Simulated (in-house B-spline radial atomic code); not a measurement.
# Bh⁸³⁺: a test of the number of damped steps

Aim: see how the result and the number of iterations for Bh⁸³⁺ depend on the number of damped steps.

Method: Dirac-Coulomb PBE, spherical fractional occupations, Fermi nucleus, basis-set limit. Code: in-house B-spline radial atomic code version 1.

### 1 The atom as given

- element: bohrium (Z = 107)
- charge: +83
- electrons: 24
- configuration: [Ar] 3d6
- Hamiltonian: Dirac-Coulomb
- nucleus: Fermi, rms radius 5.973 fm

The outer shells:

[Ar] 3d6
```
[Ar] core
3d [↑↓][↑ ][↑ ][↑ ][↑ ]
```

The boxes only draw the filling; these runs are spin-restricted and spherical.

A run counts as converged when the orbital gradient is under the tolerance times 107 hartree (or under the basis's noise floor) and the energy moved by less than 1e-8 hartree times the root of its size. Energy differences under 1e-04 hartree are noise.

Settings, as recorded:

```ini
Z = 107
electrons = 24.0
configuration = [Ar] 3d6
hamiltonian = dirac
method = pbe,pbe
spin_polarised = False
nucleus = fermi
rms_radius = 5.973322202599964
mass_number = 270
atomic_mass = 270.133366
speed_of_light = 137.035999084
knot_spacing = 0.22
spline_order = 8
gauss_points = 12
box_radius = 0.72
max_iterations = 70
damping = 0.5
damped_steps = 3
diis_vectors = 10
tolerance = 1e-08
start = Thomas-Fermi
```

The reference is known from an earlier run: -33651.671640 hartree in all. Up to eight levels, counted from the top:

```tsv
orbital	occupation	energy (eV)	<r> (bohr)
2s1/2	2	-40518.6	0.04376
2p1/2	2	-39635.1	0.03439
2p3/2	4	-31166.1	0.04674
3s1/2	2	-15201.8	0.1122
3p1/2	2	-14820.2	0.1038
3p3/2	4	-12630.8	0.1236
3d3/2	2.4	-12092.3	0.1050
3d5/2	3.6	-11679.8	0.1105
```

### 2 Number of damped steps 1

Settings: those of step 1 with these lines changed.

```diff
@@ -17,3 +17,3 @@
 damping = 0.5
-damped_steps = 3
+damped_steps = 1
 diis_vectors = 10
```

On the command line:

```bash
> python run_scf.py task.json out
```

task.json lists these runs, among others, and the program works through them in turn.

From the run's result record (rounded, not every field):

```text
{
  "status": "converged",
  "scf [iteration, energy, orbital gradient]": [
    [1, -33566.9221464, 17.3],
    [2, -33650.8904612, 1.04],
    [3, -33651.6640745, 0.1],
    [4, -33651.6716404, 0.000107],
    [5, -33651.6716405, 2.27e-06],
    [6, -33651.6716405, 3.32e-08]
  ],
  "energy [hartree]": {"total": -33651.6716405, "kinetic": 48104.9306974, "nuclear": -85043.0936414, "coulomb": 3654.382305, "xc": -367.891001493},
  "orbitals [hartree, bohr; first row names the columns]": [
    ["name", "occ", "eps", "<r>"],
    ["1s1/2", 2.0, -6479.5956, 0.010697],
    ["2s1/2", 2.0, -1489.0298, 0.043763],
    ["2p1/2", 2.0, -1456.5647, 0.03439],
    ["2p3/2", 4.0, -1145.332, 0.046735],
    ["3s1/2", 2.0, -558.65732, 0.11216],
    ["3p1/2", 2.0, -544.6328, 0.10376],
    ["3p3/2", 4.0, -464.17511, 0.12361],
    ["3d3/2", 2.4, -444.38278, 0.10497],
    ["3d5/2", 3.6, -429.22399, 0.11051]
  ],
  "sum_r [bohr^k]": {"-1": 795.3477, "1": 1.94068, "2": 0.2259539},
  "energy_minus_base [hartree]": -4.43833414e-10
}
```

Run time: 0.36 s. Hardware: 1 thread, shared host.

energy_minus_base is the energy less that of the reference run.

### 3 Number of damped steps 8

Settings: those of step 2 with these lines changed.

```diff
@@ -17,3 +17,3 @@
 damping = 0.5
-damped_steps = 1
+damped_steps = 8
 diis_vectors = 10
```

Results of the run:

```text
{
  "status": "converged",
  "scf [iteration, energy, orbital gradient]": [
    [1, -33566.9221464, 17.3],
    [2, -33650.8904612, 1.04],
    [3, -33651.5123109, 0.469],
    [4, -33651.6392126, 0.212],
    [5, -33651.6650467, 0.0956],
    [6, -33651.6703002, 0.0432],
    [7, -33651.6713681, 0.0195],
    [8, -33651.6715851, 0.00883],
    [9, -33651.6716292, 0.00399],
    [10, -33651.6716404, 0.000381],
    [11, -33651.6716405, 4.89e-07]
  ],
  "energy [hartree]": {"total": -33651.6716405, "kinetic": 48104.9308, "nuclear": -85043.0937524, "coulomb": 3654.38231416, "xc": -367.891002189},
  "orbitals [hartree, bohr; first row names the columns]": [
    ["name", "occ", "eps", "<r>"],
    ["1s1/2", 2.0, -6479.5956, 0.010697],
    ["2s1/2", 2.0, -1489.0298, 0.043763],
    ["2p1/2", 2.0, -1456.5647, 0.03439],
    ["2p3/2", 4.0, -1145.332, 0.046735],
    ["3s1/2", 2.0, -558.65732, 0.11216],
    ["3p1/2", 2.0, -544.6328, 0.10376],
    ["3p3/2", 4.0, -464.17511, 0.12361],
    ["3d3/2", 2.4, -444.38278, 0.10497],
    ["3d5/2", 3.6, -429.22399, 0.11051]
  ],
  "sum_r [bohr^k]": {"-1": 795.3477, "1": 1.94068, "2": 0.2259539},
  "energy_minus_base [hartree]": -4.65661287e-10
}
```

Run time: 0.49 s. Hardware: 1 thread, shared host.

### 4 Number of damped steps 30

Settings: those of step 3 with these lines changed.

```diff
@@ -17,3 +17,3 @@
 damping = 0.5
-damped_steps = 8
+damped_steps = 30
 diis_vectors = 10
```

Results of the run:

```text
{
  "status": "converged",
  "scf [iteration, energy, orbital gradient]": [
    [1, -33566.9221464, 17.3],
    [2, -33650.8904612, 1.04],
    [3, -33651.5123109, 0.469],
    [4, -33651.6392126, 0.212],
    [5, -33651.6650467, 0.0956],
    [6, -33651.6703002, 0.0432],
    [7, -33651.6713681, 0.0195],
    [8, -33651.6715851, 0.00883],
    [9, -33651.6716292, 0.00399],
    [10, -33651.6716382, 0.0018],
    [11, -33651.67164, 0.000817],
    [12, -33651.6716404, 0.00037],
    [13, -33651.6716404, 0.000167],
    [14, -33651.6716404, 7.58e-05],
    [15, -33651.6716405, 3.43e-05],
    [16, -33651.6716405, 1.56e-05],
    [17, -33651.6716405, 7.06e-06],
    [18, -33651.6716405, 3.2e-06],
    [19, -33651.6716405, 1.45e-06],
    [20, -33651.6716405, 6.6e-07]
  ],
  "energy [hartree]": {"total": -33651.6716405, "kinetic": 48104.9308684, "nuclear": -85043.0938259, "coulomb": 3654.38231966, "xc": -367.891002621},
  "orbitals [hartree, bohr; first row names the columns]": [
    ["name", "occ", "eps", "<r>"],
    ["1s1/2", 2.0, -6479.5956, 0.010697],
    ["2s1/2", 2.0, -1489.0298, 0.043763],
    ["2p1/2", 2.0, -1456.5647, 0.03439],
    ["2p3/2", 4.0, -1145.332, 0.046735],
    ["3s1/2", 2.0, -558.65732, 0.11216],
    ["3p1/2", 2.0, -544.6328, 0.10376],
    ["3p3/2", 4.0, -464.17511, 0.12361],
    ["3d3/2", 2.4, -444.38278, 0.10497],
    ["3d5/2", 3.6, -429.22399, 0.11051]
  ],
  "sum_r [bohr^k]": {"-1": 795.3477, "1": 1.94068, "2": 0.2259539},
  "energy_minus_base [hartree]": -4.5838533e-10
}
```

Wall time 0.75 s (1 thread, shared host).

### 5 Results

| run | outcome | iterations | energy less the reference (hartree) |
| --- | --- | --- | --- |
| reference | converged | 7 | 0 |
| number of damped steps 1 | converged | 6 | below noise |
| number of damped steps 8 | converged | 11 | below noise |
| number of damped steps 30 | converged | 20 | below noise |

**Reading.** Of 3 changed inputs, 3 gave the reference energy within 1e-04 hartree. Among the runs that reach the reference energy the iterations number 6 to 20, against 7: this setting changes the number of steps, not the answer. No value tried here spoils the result.
